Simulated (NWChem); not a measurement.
System: C3H2F4 cation, doublet; SMILES of the neutral closed-shell parent F/C=C/C(F)(F)F

Input file for NWChem:

```
start job
memory heap 200 mb stack 900 mb global 1100 mb
charge 1
geometry units angstroms noautosym nocenter noautoz
  F     -0.191436    -2.808806    -0.065792
  C      0.304020    -1.631968    -0.043919
  C     -0.566557    -0.515562     0.043091
  C     -0.028096     0.905622     0.072300
  F     -0.546934     1.551240    -0.975770
  F     -0.436630     1.463875     1.215209
  F      1.306807     0.921126     0.005746
  H      1.410756    -1.566994    -0.096246
  H     -1.662729    -0.663275     0.091676
end
basis spherical
  * library def2-svp
end
dft
  odft
  mult 2
  xc xpbe96 cpbe96
  iterations 150
end
cosmo
  do_cosmo_smd true
  solvent octanol
end
task dft energy
```

All runs use the structure optimised with PBE-D3(BJ)/def2-SVP, spin-unrestricted. Not confirmed as a minimum by frequencies. This spin state was assumed; another may lie lower. No stability test was run on the SCF state. Solvent: 1-octanol.

Level: PBE/def2-SVP with SMD (1 M gas to 1 M solution), gas-phase geometry. Reactions with the solvent are ignored.

### Question
What results follow from this input? (PBE/def2-SVP, spin-unrestricted, SMD on the gas-phase geometry.) Quantities: solvation free energy (kcal/mol); cavity-dispersion-structure term (kcal/mol).

### Answer
| Item | Value |
|---|---|
| solvation free energy (kcal/mol) | -63.6 |
| cavity-dispersion-structure term (kcal/mol) | 1.9 |
